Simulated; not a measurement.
# SiSn2: the cell at several levels of theory, part 2 of 2

The system is SiSn2, ordered on the diamond lattice (P-3m1) with 6 atoms a cell, a generated structure that needn't be the ground state.

Plane waves. Earlier steps stand in the parts before.

## (3) r2SCAN: cell and atoms

The cell of step 2 is the starting point.

File input.yaml:

```yaml
crystal:
  lattice:
    - [4.434089565, 0.0, 0.0]
    - [-2.2170447825, 3.8400342059, 0.0]
    - [0.0, 0.0, 10.8410599983]
  atoms:
    - { symbol: Si, position: [0.0, 0.0, 0.8908450415] }
    - { symbol: Sn, position: [0.6666666667, 0.3333333333, 0.5518923791] }
    - { symbol: Sn, position: [0.3333333333, 0.6666666667, 0.1836280047] }
    - { symbol: Sn, position: [0.6666666667, 0.3333333333, 0.8163719953] }
    - { symbol: Sn, position: [0.3333333333, 0.6666666667, 0.4481076209] }
    - { symbol: Si, position: [0.0, 0.0, 0.1091549585] }
kpoints:
  mp_grid: { grid: [6, 6, 2] }
hamiltonian:
  xc: r2scan
scf:
  occupations: { method: fermi_dirac, width: 0.02 }
relax:
  f_tol: 0.005
  cell: {}
```

Launch:

```sh
> dft run input.yaml --threads 4 --pin off --max-ram 6451MiB --backend cpu --events-out ev --progress --plain --runs-dir out
```

The program printed:

```text
Warning: RAYON_NUM_THREADS=4 ignored (pool sized by the plan → 4); use --threads N
Engine: dft, aarch64-unknown-linux-gnu
Pseudopotentials: kind: paw
Pseudopotential: Si, paw, valence charge 4, recommended cutoff 500 eV (meta_gga), Si.paw
Pseudopotential: Sn, paw, valence charge 14, recommended cutoff 500 eV (meta_gga), Sn.paw
Functional definition: r2SCAN
  parameter k0 = 0.174
  parameter k1 = 0.065
  parameter a1 = 4.9479
  exchange = r2scan_x(k0 = k0, k1 = k1, a1 = a1)
  correlation = r2scan_c
Crystal: 6 atoms, lattice volume = 184.591 Å³
Basis set: ecut = 500 eV, 4569 PW (Γ), exchange–correlation on 144×144×320 points (64 copies of the dense FFT grid, shifted against one another)
Bands: 39, of which v1, the nominal top of the filled ones, is band 32 counted from 1 (31 counted from 0)
Symmetry: 12 space group operations
Space group: P-3m1 (ITA 164), of the structure as read, at distance tolerance 5.7e-5 Å
k-points: 14 of 72
Non-local potential: Si, projectors of the file, l = 0: 2, l = 1: 2, l = 2: 2
Non-local potential: Sn, projectors of the file, l = 0: 2, l = 1: 2, l = 2: 2, l = 3: 2
PAW form: soft (Blöchl's): semilocal exchange-correlation on the pseudo side does not see the compensation charge
PAW frozen core: Si, regenerated for the run's functional (the file was generated under x = pbe(κ = 0.804, μ = 0.2195149727645171), c = pbe(β = 0.06672455060314922))
PAW frozen core: Sn, regenerated for the run's functional (the file was generated under x = pbe(κ = 0.804, μ = 0.2195149727645171), c = pbe(β = 0.06672455060314922))
PAW one-centre angular grid: Si, 302 points (default); XC on 160 Gauss nodes
PAW one-centre angular grid: Sn, 590 points (default); XC on 249 of its mesh's 2787 points in the sphere
Initial density: superposition of atomic densities (neutral atoms: chi_scale 0, normalization atom), corrected by the library's trained network
Initial wavefunctions: pseudopotential atomic-orbital guess
Functional: x = r2scan, c = r2scan; τ floored in thin density (d = 2e-4 eV/Å³)
SCF iter   1: F=—  HF=-25431.924763 eV  |F-HF|=—  |Δ(HF+E_count)|=         —  Δρ=4.64e-3  dr2=8.90e-2  dr2_τ=1.63e-2  ethr=1.77e-3  ⟨swp⟩=7.9  Hψ=2546  notcnv=0
preconditioner: auto → Resta (q_TF=auto, 2.287 Å⁻¹)  ε∞=4.1  [insulator: Δε(μ)=0.121 eV  Ē_g=7.556 eV  σ=0.020 eV  W_gap=0.91  n_scr=36 (ndim 8)  ℏωp=13.4 eV  f_vac=0.041  D(μ)=0.18/eV (n_scr^D=0)  ε∞_Penn≈4.1]
SCF iter   2: F=—  HF=-25431.938039 eV  |F-HF|=—  |Δ(HF+E_count)|=   1.33e-2  Δρ=2.22e-3  dr2=5.88e-3  dr2_τ=1.21e-4  ethr=1.39e-4  ⟨swp⟩=3.0  Hψ=847  notcnv=0  defer=25
SCF iter   3: F=—  HF=-25431.937928 eV  |F-HF|=—  |Δ(HF+E_count)|=   1.11e-4  Δρ=9.44e-4  dr2=1.01e-3  dr2_τ=1.24e-5  ethr=9.19e-6  ⟨swp⟩=2.0  Hψ=705  notcnv=0  defer=11
automatic band count: iteration 3 solves 38 bands in place of 39: the levels show a gap, and the empty bands left out lie too high to hold charge; the band table lists the bands solved (type scf.n_extra_bands for more)
SCF iter   4: F=—  HF=-25431.937898 eV  |F-HF|=—  |Δ(HF+E_count)|=   3.02e-5  Δρ=9.87e-5  dr2=2.46e-5  dr2_τ=1.35e-6  ethr=1.57e-6  ⟨swp⟩=1.9  Hψ=577  notcnv=0  defer=11
SCF iter   5: F=—  HF=-25431.937882 eV  |F-HF|=—  |Δ(HF+E_count)|=   1.58e-5  Δρ=3.44e-5  dr2=3.75e-6  dr2_τ=1.76e-7  ethr=3.84e-8  ⟨swp⟩=2.0  Hψ=970  notcnv=0  defer=11
SCF iter   6: F=—  HF=-25431.937883 eV  |F-HF|=—  |Δ(HF+E_count)|=   7.26e-7  Δρ=8.02e-6  dr2=1.93e-7  dr2_τ=3.44e-9  ethr=5.86e-9  ⟨swp⟩=2.0  Hψ=970  notcnv=0  defer=11
SCF iter   7: F=-25431.937883 eV  HF=-25431.937883 eV  |F-HF|=4.04e-9  |Δ(HF+E_count)|=   1.05e-7  Δρ=2.54e-6  dr2=1.62e-8  dr2_τ=4.13e-10  ethr=1.56e-10  ⟨swp⟩=5.0  Hψ=1773  notcnv=0
SCF 1 converged in 7 iterations: F = -25431.937883 eV  dr2 = 1.62e-8
relax step   1: F+E_penalty+E_count = -25431.93788306 eV  Δ(F+E_penalty+E_count) = +0.000e0 eV  max|allowed force component| = 9.482e-2 eV/Å  Δτ_max = 0.0000 Å  P = -1.570 GPa  Ω = 184.591 Å³  (7 SCF iters, dr2 threshold 1.00e-7 eV, accepted)
Crystal: 6 atoms, lattice volume = 174.406 Å³
Basis set: ecut = 500 eV, 4389 PW (Γ), exchange–correlation on 144×144×320 points (64 copies of the dense FFT grid, shifted against one another)
Initial density: handed on by an earlier stage of this run
Initial wavefunctions: those handed on with the density
iter 1 solved again at ethr=2.88e-5 eV; its pass at ethr=3.10e-3 eV (dr2=1.84e-2 eV) is discarded
SCF iter   1: F=—  HF=-25431.762108 eV  |F-HF|=—  |Δ(HF+E_count)|=         —  Δρ=3.11e-3  dr2=1.82e-2  dr2_τ=1.25e-1  ethr=2.88e-5  ⟨swp⟩=2.6  Hψ=3110  notcnv=0
automatic band count: iteration 1 solves 38 bands in place of 39: the levels show a gap, and the empty bands left out lie too high to hold charge; the band table lists the bands solved (type scf.n_extra_bands for more)
preconditioner: auto → LDOS  [metal: Δε(μ)=0.046 eV  Ē_g=18.213 eV  σ=0.020 eV  W_gap=0.46  n_scr=36 (ndim 8)  ℏωp=22.5 eV  f_vac=0.015  D(μ)=1.09/eV (n_scr^D=2)  β→1.0]
SCF iter   2: F=—  HF=-25431.938237 eV  |F-HF|=—  |Δ(HF+E_count)|=   1.76e-1  Δρ=1.70e-3  dr2=8.31e-3  dr2_τ=1.66e-4  ethr=2.84e-5  ⟨swp⟩=10.2  Hψ=2229  notcnv=0  defer=21
automatic band count: iteration 2 solves 39 bands in place of 38: the levels no longer show a gap clear of their residuals, so the SCF keeps every band
SCF iter   3: F=—  HF=-25431.936283 eV  |F-HF|=—  |Δ(HF+E_count)|=   1.95e-3  Δρ=5.74e-4  dr2=4.68e-4  dr2_τ=2.55e-5  ethr=1.30e-5  ⟨swp⟩=2.9  Hψ=1197  notcnv=0  defer=26
SCF iter   4: F=—  HF=-25431.936248 eV  |F-HF|=—  |Δ(HF+E_count)|=   3.45e-5  Δρ=1.33e-4  dr2=1.36e-4  dr2_τ=1.04e-6  ethr=7.31e-7  ⟨swp⟩=2.0  Hψ=969  notcnv=0  defer=26
SCF iter   5: F=—  HF=-25431.936227 eV  |F-HF|=—  |Δ(HF+E_count)|=   2.10e-5  Δρ=6.66e-5  dr2=3.12e-5  dr2_τ=5.13e-7  ethr=2.13e-7  ⟨swp⟩=2.1  Hψ=953  notcnv=0  defer=26
SCF iter   6: F=—  HF=-25431.936221 eV  |F-HF|=—  |Δ(HF+E_count)|=   6.04e-6  Δρ=2.39e-5  dr2=4.31e-6  dr2_τ=5.13e-9  ethr=4.88e-8  ⟨swp⟩=2.6  Hψ=860  notcnv=0  defer=26
SCF iter   7: F=-25431.936220 eV  HF=-25431.936220 eV  |F-HF|=1.83e-7  |Δ(HF+E_count)|=   8.23e-7  Δρ=5.46e-6  dr2=2.04e-7  dr2_τ=2.71e-10  ethr=9.37e-10  ⟨swp⟩=3.7  Hψ=2213  notcnv=0
SCF 2 converged in 7 iterations: F = -25431.936220 eV  dr2 = 2.04e-7
relax step   2: F+E_penalty+E_count = -25431.93622025 eV  Δ(F+E_penalty+E_count) = +1.663e-3 eV  max|allowed force component| = 2.859e-1 eV/Å  Δτ_max = 0.0598 Å  P = +1.391 GPa  Ω = 174.406 Å³  energy of the carried Pulay correction = +2.811e-4 eV  (7 SCF iters, dr2 threshold 6.00e-7 eV, rejected (line search))
Crystal: 6 atoms, lattice volume = 179.669 Å³
Basis set: ecut = 500 eV, 4491 PW (Γ), exchange–correlation on 144×144×320 points (64 copies of the dense FFT grid, shifted against one another)
iter 1 solved again at ethr=2.08e-5 eV; its pass at ethr=3.10e-3 eV (dr2=1.33e-2 eV) is discarded
SCF iter   1: F=—  HF=-25431.833209 eV  |F-HF|=—  |Δ(HF+E_count)|=         —  Δρ=2.53e-3  dr2=1.35e-2  dr2_τ=8.58e-2  ethr=2.08e-5  ⟨swp⟩=2.8  Hψ=3116  notcnv=0
automatic band count: iteration 1 solves 38 bands in place of 39: the levels show a gap, and the empty bands left out lie too high to hold charge; the band table lists the bands solved (type scf.n_extra_bands for more)
preconditioner: auto → LDOS  [metal: Δε(μ)=0.045 eV  Ē_g=18.091 eV  σ=0.020 eV  W_gap=0.49  n_scr=36 (ndim 8)  ℏωp=22.2 eV  f_vac=0.039  D(μ)=0.74/eV (n_scr^D=2)  β→1.0]
SCF iter   2: F=—  HF=-25431.974002 eV  |F-HF|=—  |Δ(HF+E_count)|=   1.41e-1  Δρ=2.27e-3  dr2=1.69e-2  dr2_τ=2.76e-4  ethr=2.08e-5  ⟨swp⟩=10.0  Hψ=2368  notcnv=0  defer=22
automatic band count: iteration 2 solves 39 bands in place of 38: the levels no longer show a gap clear of their residuals, so the SCF keeps every band
SCF iter   3: F=—  HF=-25431.968750 eV  |F-HF|=—  |Δ(HF+E_count)|=   5.25e-3  Δρ=7.82e-4  dr2=2.06e-3  dr2_τ=1.03e-5  ethr=2.08e-5  ⟨swp⟩=3.1  Hψ=1241  notcnv=0  defer=22
SCF iter   4: F=—  HF=-25431.969012 eV  |F-HF|=—  |Δ(HF+E_count)|=   2.62e-4  Δρ=3.70e-4  dr2=1.73e-3  dr2_τ=7.72e-6  ethr=3.21e-6  ⟨swp⟩=3.2  Hψ=928  notcnv=0  defer=22
SCF iter   5: F=—  HF=-25431.968703 eV  |F-HF|=—  |Δ(HF+E_count)|=   3.09e-4  Δρ=8.42e-5  dr2=2.16e-5  dr2_τ=4.87e-7  ethr=2.71e-6  ⟨swp⟩=2.0  Hψ=641  notcnv=0  defer=22
SCF iter   6: F=—  HF=-25431.968702 eV  |F-HF|=—  |Δ(HF+E_count)|=   5.86e-7  Δρ=3.70e-5  dr2=4.27e-6  dr2_τ=2.41e-8  ethr=3.38e-8  ⟨swp⟩=3.0  Hψ=1022  notcnv=0  defer=22
SCF iter   7: F=—  HF=-25431.968680 eV  |F-HF|=—  |Δ(HF+E_count)|=   2.24e-5  Δρ=3.85e-6  dr2=3.05e-8  dr2_τ=4.16e-10  ethr=6.68e-9  ⟨swp⟩=2.9  Hψ=971  notcnv=0  defer=22
SCF iter   8: F=—  HF=-25431.968680 eV  |F-HF|=—  |Δ(HF+E_count)|=   1.42e-8  Δρ=1.75e-6  dr2=7.13e-9  dr2_τ=1.23e-10  ethr=4.76e-11  ⟨swp⟩=2.0  Hψ=954  notcnv=0  defer=22
SCF iter   9: F=—  HF=-25431.968680 eV  |F-HF|=—  |Δ(HF+E_count)|=  7.28e-11  Δρ=3.04e-7  dr2=2.30e-10  dr2_τ=7.55e-12  ethr=1.11e-11  ⟨swp⟩=2.0  Hψ=972  notcnv=0  defer=22
SCF iter  10: F=-25431.968680 eV  HF=-25431.968680 eV  |F-HF|=1.82e-11  |Δ(HF+E_count)|=  6.55e-11  Δρ=5.50e-8  dr2=3.46e-12  dr2_τ=2.21e-13  ethr=1.00e-12  ⟨swp⟩=5.1  Hψ=2115  notcnv=0
SCF 3 converged in 10 iterations: F = -25431.968680 eV  dr2 = 3.46e-12
relax step   3: F+E_penalty+E_count = -25431.96867966 eV  Δ(F+E_penalty+E_count) = -3.080e-2 eV  max|allowed force component| = 6.652e-2 eV/Å  Δτ_max = 0.0055 Å  P = -0.327 GPa  Ω = 179.669 Å³  energy of the carried Pulay correction = +1.339e-4 eV  (10 SCF iters, accepted)
[... 12 lines left out ...]
relax step   4: F+E_penalty+E_count = -25431.97015817 eV  Δ(F+E_penalty+E_count) = -1.479e-3 eV  max|allowed force component| = 3.978e-2 eV/Å  Δτ_max = 0.0132 Å  P = +0.033 GPa  Ω = 178.458 Å³  energy of the carried Pulay correction = +1.674e-4 eV  (5 SCF iters, dr2 threshold 4.54e-7 eV, accepted)
[... 11 lines left out ...]
relax step   5: F+E_penalty+E_count = -25431.97020063 eV  Δ(F+E_penalty+E_count) = -4.247e-5 eV  max|allowed force component| = 3.546e-2 eV/Å  Δτ_max = 0.0041 Å  P = +0.026 GPa  Ω = 178.465 Å³  energy of the carried Pulay correction = +1.671e-4 eV  (6 SCF iters, dr2 threshold 9.89e-8 eV, accepted)
[... 10 lines left out ...]
relax step   6: F+E_penalty+E_count = -25431.97038689 eV  Δ(F+E_penalty+E_count) = -1.863e-4 eV  max|allowed force component| = 1.931e-3 eV/Å  Δτ_max = 0.0014 Å  P = +0.001 GPa  Ω = 178.557 Å³  energy of the carried Pulay correction = +1.646e-4 eV  (5 SCF iters, dr2 threshold 7.90e-8 eV, accepted)
Basis set: ecut = 500 eV, 4461 PW (Γ), exchange–correlation on 128×128×320 points (64 copies of the dense FFT grid, shifted against one another)
Initial wavefunctions: pseudopotential atomic-orbital guess (no wavefunctions were taken with the density)
iter 1 solved again at ethr=3.12e-7 eV; its pass at ethr=3.10e-3 eV (dr2=2.00e-4 eV) is discarded
SCF iter   1: F=—  HF=-25431.970199 eV  |F-HF|=—  |Δ(HF+E_count)|=         —  Δρ=8.89e-6  dr2=4.93e-8  dr2_τ=6.09e-8  ethr=3.12e-7  ⟨swp⟩=3.2  Hψ=3952  notcnv=0
eigensolver tolerance schedule: the retry pair's looser diagonalisation over-reported the residual by 4052.66 of it (diagonalisation noise at 0.69 of the residual, at the tolerance the schedule requests for it); recorded, not acted on — ethr = c·dr2/N_el stays at c = 1.0e-1
preconditioner: auto → LDOS  [insulator: Δε(μ)=0.060 eV  Ē_g=18.369 eV  σ=0.020 eV  W_gap=0.62  n_scr=36 (ndim 8)  ℏωp=22.2 eV  f_vac=0.031  D(μ)=0.59/eV (n_scr^D=2)  ε∞_Penn≈2.5  β→1.0]
SCF iter   2: F=—  HF=-25431.970225 eV  |F-HF|=—  |Δ(HF+E_count)|=   2.62e-5  Δρ=3.28e-6  dr2=1.37e-7  dr2_τ=3.47e-10  ethr=7.71e-11  ⟨swp⟩=3.6  Hψ=1233  notcnv=0
SCF iter   3: F=—  HF=-25431.970225 eV  |F-HF|=—  |Δ(HF+E_count)|=   2.50e-8  Δρ=1.03e-6  dr2=1.04e-8  dr2_τ=7.08e-11  ethr=7.71e-11  ⟨swp⟩=2.4  Hψ=1026  notcnv=0
SCF iter   4: F=—  HF=-25431.970225 eV  |F-HF|=—  |Δ(HF+E_count)|=   1.69e-9  Δρ=3.26e-7  dr2=2.34e-10  dr2_τ=1.28e-11  ethr=1.62e-11  ⟨swp⟩=2.0  Hψ=992  notcnv=0
SCF iter   5: F=-25431.970225 eV  HF=-25431.970225 eV  |F-HF|=2.91e-11  |Δ(HF+E_count)|=  1.16e-10  Δρ=6.20e-8  dr2=2.86e-12  dr2_τ=1.84e-13  ethr=1.00e-12  ⟨swp⟩=5.0  Hψ=2112  notcnv=0
SCF 7 converged in 5 iterations: F = -25431.970225 eV  dr2 = 2.86e-12
relax step   7: F+E_penalty+E_count = -25431.97022505 eV  Δ(F+E_penalty+E_count) = +1.618e-4 eV  max|allowed force component| = 1.910e-3 eV/Å  Δτ_max = 0.0000 Å  P = +0.001 GPa  Ω = 178.557 Å³  stress off target by 1.92e-3 GPa  SCF on the basis re-selected at this cell (its energy is not comparable with the rows above)  (5 SCF iters)
basis re-selected at this cell: Δ(F+E_penalty+E_count) = +1.618e-4 eV, ΔP = -0.000 GPa vs the last step (what re-selecting the basis moved, of the pressure what is left beyond the Pulay correction that the steps carried, after the strain that the cell walked since its last selection, with what the two solves' SCF thresholds leave and, on support functions, any second-order correction that the steps lacked; it is no measure of the basis error at this ecutwfc). The dense FFT grid was sized anew with the basis: this SCF ran on 32×32×80 points, the steps before it on 36×36×80, so part of this shift can come from that change (see relax.cell in the input reference). This SCF's stress stands 1.92e-3 GPa from its target on what of the cell is left free (relax.cell.stress_tol is 5.00e-2 GPa) and its largest allowed force component is 1.91e-3 eV/Å (relax.f_tol is 5.00e-3 eV/Å): within both
SCF converged after 5 iterations
Free energy (F): -25431.970225 eV
Harris-Foulkes:  -25431.970225 eV  (|F-HF|=2.91e-11)
Internal energy: -25431.969441 eV  (E = F + TS)
E sigma→0 (E₀):  -25431.969833 eV
Entropy (-TS):   -0.000784 eV (-0.131 meV/atom)
Fermi energy:    7.492781 eV
--- Per-component energies (eV) ---
  E_band       = -537.734498
  E_kinetic    = 826.356838
  E_local      = -5172.617817  (includes V_loc(G=0)·N_el)
  E_nonlocal   = -79.842492
  E_hartree    = 2922.739570
  E_xc         = -1597.444465
  E_vxc        = -512.444634  (∫ρ·V_xc dr)
  E_paw        = -17684.837820  (= ΣΔE_a)
  E_vpaw       = -1474.971342  (= ΣTr[D̂ρ^β])
  E_aug_tail   = 0.000008  (compensation charges beyond the density's cutoff)
  E_vtau       = 30.305834  (kinetic-family band-sum trace: ∫τ·v_τ [+ j·A + Jᵃ·Aᵃ] dr)
  E_ewald      = -4649.111678
  E_core_change = 2.788413  (= ΣΔE_core)
  E_smearing   = -0.000784  (= −TS)
  E_closure    = 0.000000  (closes the sum)
  Σ components = -25431.970225   (vs F -25431.970225, Δ=0.00e0)
--- Forces (eV/Å), atoms counted from 1 ---
  atom   1  Si     0.00000000     0.00000000    -0.00051285
  atom   2  Sn     0.00000000     0.00000000     0.00191031
  atom   3  Sn     0.00000000     0.00000000     0.00135772
  atom   4  Sn    -0.00000000    -0.00000000    -0.00135772
  atom   5  Sn     0.00000000    -0.00000000    -0.00191031
  atom   6  Si     0.00000000    -0.00000000     0.00051285
  max |Σ_I F_I| component: 1.85e-17 eV/Å
--- Stress (GPa, compression-positive) ---
        0.001921       0.000000       0.000000
        0.000000       0.001921      -0.000000
        0.000000      -0.000000      -0.000589
  P = ⅓ Tr σ = 0.0011 GPa (0.011 kbar)
--- Relaxed structure (6 steps of the walk, 5 accepted, 1 SCFs on fresh bases) ---
  F+E_penalty+E_count = -25431.97022505 eV   max|allowed force component| = 1.910e-3 eV/Å   (the final SCF, on the basis selected at the relaxed cell)
  cell:  # Å, volume = 178.5570 Å³
    - [4.38652884196389, 0.0, 0.0]
    - [-2.193264420981945, 3.7988454115738644, -1.4547549173459003e-32]
    - [0.0, -4.1070168899652117e-32, 10.715300504554628]
  atoms:
    - { symbol: Si, position: [-1.0614863777575578e-34, -9.362076056452629e-34, 0.8903165015227625] }
    - { symbol: Sn, position: [0.6666666666666666, 0.33333333333333326, 0.551162176906187] }
    - { symbol: Sn, position: [0.33333333333333326, 0.6666666666666665, 0.1848638566584127] }
    - { symbol: Sn, position: [0.6666666666666666, 0.33333333333333326, 0.8151361433415875] }
    - { symbol: Sn, position: [0.33333333333333326, 0.6666666666666665, 0.44883782309381304] }
    - { symbol: Si, position: [4.915411548488105e-34, 1.069951549308871e-33, 0.1096834984772375] }
```

Run time: 28 s. Hardware: 4 threads of Arm Neoverse V1, shared host; peak memory 0.98 GiB.

The steps:

```
step  energy change (meV/atom)  largest force (eV/Å)  pressure (GPa)  volume (Å³/atom)
   1                       0.0                0.0948           -1.57            30.765
  2*                       0.3                0.2859            1.39            29.068
   3                      -5.1                0.0665           -0.33            29.945
   4                      -5.4                0.0398            0.03            29.743
   5                      -5.4                0.0355            0.03            29.744
   6                      -5.4                0.0019            0.00            29.760
   7                      -5.4                0.0019            0.00            29.760
```

A star marks a trial step that the optimiser took back.

The table lists every geometry solved, with passes on a fresh basis, whose energies don't compare exactly with the rows above.

|  | before | after | change |
| --- | --- | --- | --- |
| a (Å) | 4.434 | 4.387 | -1.07 % |
| c (Å) | 10.841 | 10.715 | -1.16 % |
| volume (Å³/atom) | 30.765 | 29.760 | -3.27 % |
| shortest distance (Å) | 2.367 | 2.351 | -0.68 % |
| space group | P-3m1 | P-3m1 | same |

## (4) All levels compared

The summary covers parts 1 to 2.

```
 level  a (Å)   c (Å)  volume (Å³/atom)  space group  SCF geometries
   PBE  4.434  10.841            30.765        P-3m1               7
r2SCAN  4.387  10.715            29.760        P-3m1               7
```

What this shows: From the start to the first minimum the volume moved by +14.6 %. r2SCAN gives the smallest cell and PBE the largest; they differ by 3.4 % in volume, a mean of 1.1 % in length.
